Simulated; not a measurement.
# Al3Pd: one candidate structure, part 3 of 3

Where does Al3Pd go from the start given, AlF3 type (R-3c, No. 167)?

DFT PBE, scalar-relativistic, plane waves, PAW. The steps go on from the part before.

## 4. Full relaxation

File input.yaml:

```yaml
crystal:
  lattice:
    - [2.5899137527, 1.4952874023, 6.6977261369]
    - [-2.5899137527, 1.4952874023, 6.6977261369]
    - [0.0, -2.9905748046, 6.6977261369]
  atoms:
    - { symbol: Al, position: [0.5550197722, 0.9449802278, 0.25] }
    - { symbol: Al, position: [0.25, 0.5550197722, 0.9449802278] }
    - { symbol: Al, position: [0.9449802278, 0.25, 0.5550197722] }
    - { symbol: Al, position: [0.4449802278, 0.0550197722, 0.75] }
    - { symbol: Al, position: [0.75, 0.4449802278, 0.0550197722] }
    - { symbol: Al, position: [0.0550197722, 0.75, 0.4449802278] }
    - { symbol: Pd, position: [0.0, 0.0, 0.0] }
    - { symbol: Pd, position: [0.5, 0.5, 0.5] }
basis:
  ecutwfc: 420
kpoints:
  mp_grid: { grid: [12, 12, 12] }
hamiltonian:
  xc: pbe
scf:
  occupations: { method: gaussian, width: 0.1 }
output:
  forces: true
  stress: true
  eigenvalues: true
relax:
  adjacent_minimum: "off"
  f_tol: 0.01
  max_steps: 80
  cell: { stress_tol: 0.05 }
```

Started as:

```
$ dft run input.yaml --threads 1 --pin off --max-ram 2560MiB --backend cpu --events-out ev --progress --plain --runs-dir out
```

What it wrote:

```text
Warning: RAYON_NUM_THREADS=1 ignored (pool sized by the plan → 1); use --threads N
basis.fft_grid_basis auto: the FFT boxes are laid along the combinations [[1, 0, -1], [0, 1, -1], [0, 0, 1]] of the cell's own vectors, 5.180, 5.180 and 7.335 Å long. The dense box has 36×36×50 points. Along the cell's own vectors, as sized, it would have 50×50×50, 1.93 times as many. Of the 12 symmetry operations that the crystal satisfies within crystal.symmetry.tolerance (time reversal apart; of a slab, those that keep its plane) the dense box along the cell's own vectors carries 12, and the one as laid loses 8 of those. basis.fft_grid_basis: typed keeps the cell's own vectors: state it where this run's energies or levels are differenced outside the engine with another run's, or held beside a run that keeps those vectors.
Engine: dft, aarch64-unknown-linux-gnu
Pseudopotentials: kind: paw
Pseudopotential: Al, paw, valence charge 3, recommended cutoff 420 eV (normal), Al.paw
Pseudopotential: Pd, paw, valence charge 18, recommended cutoff 420 eV (normal), Pd.paw
Functional definition: PBE
  parameter kappa = 0.804
  parameter beta = 0.06672455060314922
  exchange = pbe_x(kappa = kappa, mu = beta*pi^2/3)
  correlation = pbe_c(beta = beta)
Crystal: 8 atoms, lattice volume = 155.628 Å³
Basis set: ecut = 420 eV, 3047 PW (Γ), FFT grids on a1−a3, a2−a3, a3, exchange–correlation on 72×72×100 points (8 copies of the dense FFT grid, shifted against one another)
Bands: 35, of which v1, the nominal top of the filled ones, is band 27 counted from 1 (26 counted from 0)
Symmetry: 12 space group operations
Space group: R-3c (ITA 167), of the structure as read, at distance tolerance 5.4e-5 Å
k-points: 189 of 1728
Non-local potential: Al, projectors of the file, l = 0: 2, l = 1: 2, l = 2: 1
Non-local potential: Pd, projectors of the file, l = 0: 2, l = 1: 2, l = 2: 2, l = 3: 1
PAW form: soft (Blöchl's): semilocal exchange-correlation on the pseudo side does not see the compensation charge
PAW one-centre angular grid: Al, 110 points (default); XC on 64 Gauss nodes
PAW one-centre angular grid: Pd, 590 points (default); XC on 64 Gauss nodes
Initial density: superposition of atomic densities (neutral atoms: chi_scale 0, normalization atom), corrected by the library's trained network
Initial wavefunctions: pseudopotential atomic-orbital guess
Functional: x = pbe(κ = 0.804, μ = 0.2195149727645171), c = pbe(β = 0.06672455060314922)
SCF iter   1: F=—  HF=-17172.284568 eV  |F-HF|=—  |Δ(HF+E_count)|=         —  Δρ=3.83e-3  dr2=2.95e-2  ethr=1.77e-3  ⟨swp⟩=8.2  Hψ=32640  notcnv=0  defer=8
preconditioner: auto → Kerker (q_TF=auto, 2.287 Å⁻¹)  [metal: Δε(μ)=0.002 eV  Ē_g=6.431 eV  σ=0.100 eV  W_gap=0.01  n_scr=28 (ndim 8)  ℏωp=18.3 eV  f_vac=0.000  D(μ)=2.95/eV (n_scr^D=14)]
SCF iter   2: F=—  HF=-17172.280811 eV  |F-HF|=—  |Δ(HF+E_count)|=   3.76e-3  Δρ=2.01e-3  dr2=6.90e-3  ethr=5.47e-5  ⟨swp⟩=2.3  Hψ=11210  notcnv=0  defer=16
SCF iter   3: F=—  HF=-17172.279821 eV  |F-HF|=—  |Δ(HF+E_count)|=   9.90e-4  Δρ=1.03e-3  dr2=2.54e-3  ethr=1.28e-5  ⟨swp⟩=2.2  Hψ=10614  notcnv=0  defer=16
SCF iter   4: F=—  HF=-17172.279232 eV  |F-HF|=—  |Δ(HF+E_count)|=   5.89e-4  Δρ=2.26e-4  dr2=8.85e-5  ethr=4.69e-6  ⟨swp⟩=2.1  Hψ=9712  notcnv=0  defer=16
SCF iter   5: F=—  HF=-17172.279291 eV  |F-HF|=—  |Δ(HF+E_count)|=   5.86e-5  Δρ=6.81e-5  dr2=1.08e-5  ethr=1.64e-7  ⟨swp⟩=2.0  Hψ=8983  notcnv=0  defer=16
SCF iter   6: F=—  HF=-17172.279290 eV  |F-HF|=—  |Δ(HF+E_count)|=   9.94e-7  Δρ=1.57e-5  dr2=6.48e-7  ethr=2.00e-8  ⟨swp⟩=2.5  Hψ=9436  notcnv=0  defer=16
SCF iter   7: F=-17172.279290 eV  HF=-17172.279290 eV  |F-HF|=4.31e-9  |Δ(HF+E_count)|=   5.25e-9  Δρ=3.32e-6  dr2=2.15e-8  ethr=1.85e-10  ⟨swp⟩=8.8  Hψ=28843  notcnv=0
SCF 1 converged in 7 iterations: F = -17172.279290 eV  dr2 = 2.15e-8
relax step   1: F+E_penalty+E_count = -17172.27928964 eV  Δ(F+E_penalty+E_count) = +0.000e0 eV  max|allowed force component| = 1.042e-2 eV/Å  Δτ_max = 0.0000 Å  P = +0.103 GPa  Ω = 155.628 Å³  (7 SCF iters, dr2 threshold 1.00e-7 eV, accepted)
Crystal: 8 atoms, lattice volume = 155.837 Å³
Initial density: handed on by an earlier stage of this run
Initial wavefunctions: those handed on with the density
iter 1 solved again at ethr=3.08e-7 eV; its pass at ethr=3.10e-3 eV (dr2=1.67e-4 eV) is discarded
SCF iter   1: F=—  HF=-17172.279479 eV  |F-HF|=—  |Δ(HF+E_count)|=         —  Δρ=2.73e-4  dr2=1.76e-4  ethr=3.08e-7  ⟨swp⟩=2.0  Hψ=32617  notcnv=0
preconditioner: auto → Kerker (q_TF=auto, 2.287 Å⁻¹)  [metal: Δε(μ)=0.004 eV  Ē_g=6.453 eV  σ=0.100 eV  W_gap=0.02  n_scr=28 (ndim 8)  ℏωp=18.3 eV  f_vac=0.000  D(μ)=2.96/eV (n_scr^D=14)]
SCF iter   2: F=—  HF=-17172.279456 eV  |F-HF|=—  |Δ(HF+E_count)|=   2.35e-5  Δρ=1.52e-4  dr2=2.30e-5  ethr=3.08e-7  ⟨swp⟩=2.1  Hψ=9060  notcnv=0
SCF iter   3: F=—  HF=-17172.279512 eV  |F-HF|=—  |Δ(HF+E_count)|=   5.66e-5  Δρ=7.16e-5  dr2=8.81e-6  ethr=4.26e-8  ⟨swp⟩=2.3  Hψ=11241  notcnv=0
SCF iter   4: F=—  HF=-17172.279511 eV  |F-HF|=—  |Δ(HF+E_count)|=   1.40e-6  Δρ=1.12e-5  dr2=2.04e-7  ethr=1.63e-8  ⟨swp⟩=2.8  Hψ=10845  notcnv=0
SCF iter   5: F=-17172.279511 eV  HF=-17172.279511 eV  |F-HF|=4.05e-9  |Δ(HF+E_count)|=   3.76e-9  Δρ=2.95e-6  dr2=1.27e-8  ethr=1.88e-10  ⟨swp⟩=4.6  Hψ=22002  notcnv=0
SCF 2 converged in 5 iterations: F = -17172.279511 eV  dr2 = 1.27e-8
relax step   2: F+E_penalty+E_count = -17172.27951103 eV  Δ(F+E_penalty+E_count) = -2.214e-4 eV  max|allowed force component| = 4.418e-3 eV/Å  Δτ_max = 0.0025 Å  P = +0.012 GPa  Ω = 155.837 Å³  energy of the carried Pulay correction = -6.044e-5 eV  (5 SCF iters, dr2 threshold 1.01e-7 eV, accepted)
Initial wavefunctions: pseudopotential atomic-orbital guess (no wavefunctions were taken with the density)
iter 1 solved again at ethr=1.97e-7 eV; its pass at ethr=3.10e-3 eV (dr2=1.06e-4 eV) is discarded
SCF iter   1: F=—  HF=-17172.279519 eV  |F-HF|=—  |Δ(HF+E_count)|=         —  Δρ=4.83e-6  dr2=1.39e-8  ethr=1.97e-7  ⟨swp⟩=2.9  Hψ=46969  notcnv=0
eigensolver tolerance schedule: the retry pair's looser diagonalisation over-reported the residual by 7660.12 of it (diagonalisation noise at 0.95 of the residual, at the tolerance the schedule requests for it); recorded, not acted on — ethr = c·dr2/N_el stays at c = 1.0e-1
preconditioner: auto → Kerker (q_TF=auto, 2.287 Å⁻¹)  [metal: Δε(μ)=0.004 eV  Ē_g=6.451 eV  σ=0.100 eV  W_gap=0.02  n_scr=28 (ndim 8)  ℏωp=18.3 eV  f_vac=0.000  D(μ)=2.96/eV (n_scr^D=14)]
SCF iter   2: F=—  HF=-17172.279583 eV  |F-HF|=—  |Δ(HF+E_count)|=   6.41e-5  Δρ=2.44e-6  dr2=4.23e-9  ethr=2.57e-11  ⟨swp⟩=3.0  Hψ=14352  notcnv=0
SCF iter   3: F=—  HF=-17172.279583 eV  |F-HF|=—  |Δ(HF+E_count)|=   4.29e-9  Δρ=9.31e-7  dr2=1.26e-9  ethr=7.84e-12  ⟨swp⟩=2.5  Hψ=11449  notcnv=0
SCF iter   4: F=—  HF=-17172.279583 eV  |F-HF|=—  |Δ(HF+E_count)|=  3.67e-10  Δρ=4.47e-7  dr2=3.64e-10  ethr=2.34e-12  ⟨swp⟩=2.2  Hψ=9817  notcnv=0
SCF iter   5: F=-17172.279583 eV  HF=-17172.279583 eV  |F-HF|=1.09e-11  |Δ(HF+E_count)|=  7.28e-12  Δρ=1.20e-7  dr2=2.22e-11  ethr=1.00e-12  ⟨swp⟩=3.7  Hψ=25855  notcnv=0
SCF 3 converged in 5 iterations: F = -17172.279583 eV  dr2 = 2.22e-11
relax step   3: F+E_penalty+E_count = -17172.27958275 eV  Δ(F+E_penalty+E_count) = -7.172e-5 eV  max|allowed force component| = 4.412e-3 eV/Å  Δτ_max = 0.0000 Å  P = +0.012 GPa  Ω = 155.837 Å³  stress off target by 4.04e-2 GPa  SCF on the basis re-selected at this cell (its energy is not comparable with the rows above)  (5 SCF iters)
basis re-selected at this cell: Δ(F+E_penalty+E_count) = -7.172e-5 eV, ΔP = +0.000 GPa vs the last step (what re-selecting the basis moved, of the pressure what is left beyond the Pulay correction that the steps carried, after the strain that the cell walked since its last selection, with what the two solves' SCF thresholds leave and, on support functions, any second-order correction that the steps lacked; it is no measure of the basis error at this ecutwfc). This SCF's stress stands 4.04e-2 GPa from its target on what of the cell is left free (relax.cell.stress_tol is 5.00e-2 GPa) and its largest allowed force component is 4.41e-3 eV/Å (relax.f_tol is 1.00e-2 eV/Å): within both
SCF converged after 5 iterations
Free energy (F): -17172.279583 eV
Harris-Foulkes:  -17172.279583 eV  (|F-HF|=1.09e-11)
Internal energy: -17172.264791 eV  (E = F + TS)
E sigma→0 (E₀):  -17172.272187 eV
Entropy (-TS):   -0.014792 eV (-1.849 meV/atom)
Fermi energy:    8.183188 eV
--- Per-component energies (eV) ---
  E_band       = -662.630039
  E_kinetic    = 1158.598052
  E_local      = -6935.996248  (includes V_loc(G=0)·N_el)
  E_nonlocal   = 491.776097
  E_hartree    = 2948.702955
  E_xc         = -574.068954
  E_vxc        = -594.706973  (∫ρ·V_xc dr)
  E_paw        = -10302.869169  (= ΣΔE_a)
  E_vpaw       = -679.707343  (= ΣTr[D̂ρ^β])
  E_aug_tail   = 0.000408  (compensation charges beyond the density's cutoff)
  E_ewald      = -3958.407932
  E_smearing   = -0.014792  (= −TS)
  E_closure    = -0.000000  (closes the sum)
  Σ components = -17172.279583   (vs F -17172.279583, Δ=0.00e0)
--- Forces (eV/Å), atoms counted from 1 ---
  atom   1  Al    -0.00441232    -0.00000000    -0.00000000
  atom   2  Al     0.00220616    -0.00382118     0.00000000
  atom   3  Al     0.00220616     0.00382118    -0.00000000
  atom   4  Al     0.00441232     0.00000000     0.00000000
  atom   5  Al    -0.00220616     0.00382118    -0.00000000
  atom   6  Al    -0.00220616    -0.00382118     0.00000000
  atom   7  Pd     0.00000000    -0.00000000     0.00000000
  atom   8  Pd     0.00000000    -0.00000000    -0.00000000
  max |Σ_I F_I| component: 4.63e-18 eV/Å
--- Stress (GPa, compression-positive) ---
       -0.002294       0.000000      -0.000000
        0.000000      -0.002294      -0.000000
       -0.000000      -0.000000       0.040430
  P = ⅓ Tr σ = 0.0119 GPa (0.119 kbar)
--- Band table (eV; the first three rows and the last of 189) ---
  k-point 0: bands = ["-77.1650", "-77.1650", "-43.0215", "-43.0205", "-42.8309", "-42.8309", "-42.8305", "-42.8305", "-1.0166", "1.3049", "3.1280", "3.1280", "3.2671", "3.5575", "3.5575", "4.0861", "4.1280", "4.1500", "4.1500", "4.6203", "4.6203", "6.5218", "6.5904", "6.5904", "7.3910", "7.4226", "7.4226", "8.0355", "8.5637", "8.5637", "8.8820", "10.1846", "10.1846", "11.3848", "12.0564"]
  k-point 1: bands = ["-77.1650", "-77.1650", "-43.0214", "-43.0205", "-42.8309", "-42.8309", "-42.8305", "-42.8305", "-0.9622", "1.3223", "3.1142", "3.1198", "3.3085", "3.5384", "3.5472", "4.0740", "4.0839", "4.1368", "4.1505", "4.6073", "4.6177", "6.2295", "6.5132", "6.5588", "6.6776", "7.3262", "7.8080", "8.2450", "8.7440", "8.8260", "9.2458", "10.3153", "10.4649", "11.4218", "11.6660"]
  k-point 2: bands = ["-77.1650", "-77.1650", "-43.0214", "-43.0206", "-42.8309", "-42.8308", "-42.8305", "-42.8305", "-0.7994", "1.3780", "3.0637", "3.0707", "3.3749", "3.4602", "3.4807", "4.0281", "4.0492", "4.1150", "4.1631", "4.5777", "4.6235", "5.6997", "6.0243", "6.3955", "6.6024", "7.1015", "7.4206", "9.0254", "9.1798", "9.1871", "10.2495", "10.6320", "10.6751", "11.4038", "11.5365"]
  k-point 188: bands = ["-77.1650", "-77.1650", "-43.0210", "-43.0210", "-42.8307", "-42.8307", "-42.8307", "-42.8307", "-0.2228", "-0.2228", "3.4233", "3.4233", "3.4233", "3.4233", "3.7695", "3.7695", "4.1722", "4.1722", "4.1722", "4.1722", "6.1771", "6.1771", "7.1322", "7.1322", "7.1322", "7.1322", "7.5935", "7.5935", "9.0912", "9.0912", "9.5607", "9.5607", "9.5607", "9.5607", "12.0950"]
--- Relaxed structure (2 steps of the walk, 2 accepted, 1 SCFs on fresh bases) ---
  F+E_penalty+E_count = -17172.27958275 eV   max|allowed force component| = 4.412e-3 eV/Å   (the final SCF, on the basis selected at the relaxed cell)
  cell:  # Å, volume = 155.8373 Å³
    - [2.588764447564819, 1.4946238506700809, 6.712674511470242]
    - [-2.588764447564819, 1.4946238506700809, 6.712674511470242]
    - [-1.9984368130037668e-35, -2.9892477013401617, 6.712674511470242]
  atoms:
    - { symbol: Al, position: [0.5555015877582465, 0.9444984122417536, 0.25000000000000006] }
    - { symbol: Al, position: [0.25000000000000006, 0.5555015877582465, 0.9444984122417536] }
    - { symbol: Al, position: [0.9444984122417535, 0.25000000000000006, 0.5555015877582465] }
    - { symbol: Al, position: [0.44449841224175357, 0.055501587758246484, 0.75] }
    - { symbol: Al, position: [0.7500000000000001, 0.4444984122417537, 0.055501587758246596] }
    - { symbol: Al, position: [0.05550158775824654, 0.75, 0.44449841224175357] }
    - { symbol: Pd, position: [-1.5698430662337912e-20, 1.5698430662337918e-20, 2.437838731390694e-36] }
    - { symbol: Pd, position: [0.5, 0.5, 0.5] }
```

It took 2.4 min on 1 thread of Arm Neoverse V2, shared host; peak memory 0.92 GiB.

Relaxation path:

| step | energy from step 1 (eV/cell) | largest force component (eV/Å) | pressure (GPa) | volume (Å³) |
| --- | --- | --- | --- | --- |
| 1 | 0.0000 | 0.0104 | 0.10 | 155.63 |
| 2 | -0.0002 | 0.0044 | 0.01 | 155.84 |
| 3 | -0.0003 | 0.0044 | 0.01 | 155.84 |

Step 1 is the start. Step 3 repeats the geometry before it on a plane-wave basis chosen anew for that cell, so its energy need not be comparable with the rows above.

Lengths and angles in the start's conventional setting:

|  | before | after | change |
| --- | --- | --- | --- |
| a (Å) | 5.180 | 5.178 | 0.0 % |
| b (Å) | 5.180 | 5.178 | 0.0 % |
| c (Å) | 20.093 | 20.138 | +0.2 % |
| volume (Å³/atom) | 19.45 | 19.48 | +0.1 % |
| shortest distance (Å) | 2.462 | 2.463 | 0.0 % |
| space group (0.01 Å) | R-3c | R-3c | same |

Forces and stress were held to the start's 12 operations: a distortion of lower symmetry was not tested.

## 5. Results

What follows sums up all 3 parts. Changes of volume or cell count from the first structure of part 1.

Formation energies count from the elements, computed with the same settings in runs not shown here.

| quantity | value |
| --- | --- |
| cell (conventional) | a = 5.178 Å, b = 5.178 Å, c = 20.138 Å, α = 90.00°, β = 90.00°, γ = 120.00° |
| space group | R-3c (No. 167) |
| volume | 19.48 Å³/atom |
| gap on the mesh | none (metal) |
| formation energy from the elements | -0.193 eV/atom |

The space group stayed R-3c, and from the first guess the volume went from 16.09 to 19.48 Å³/atom. With -0.19 eV/atom it lies under the elements, which doesn't yet make it stable against other compounds of them.
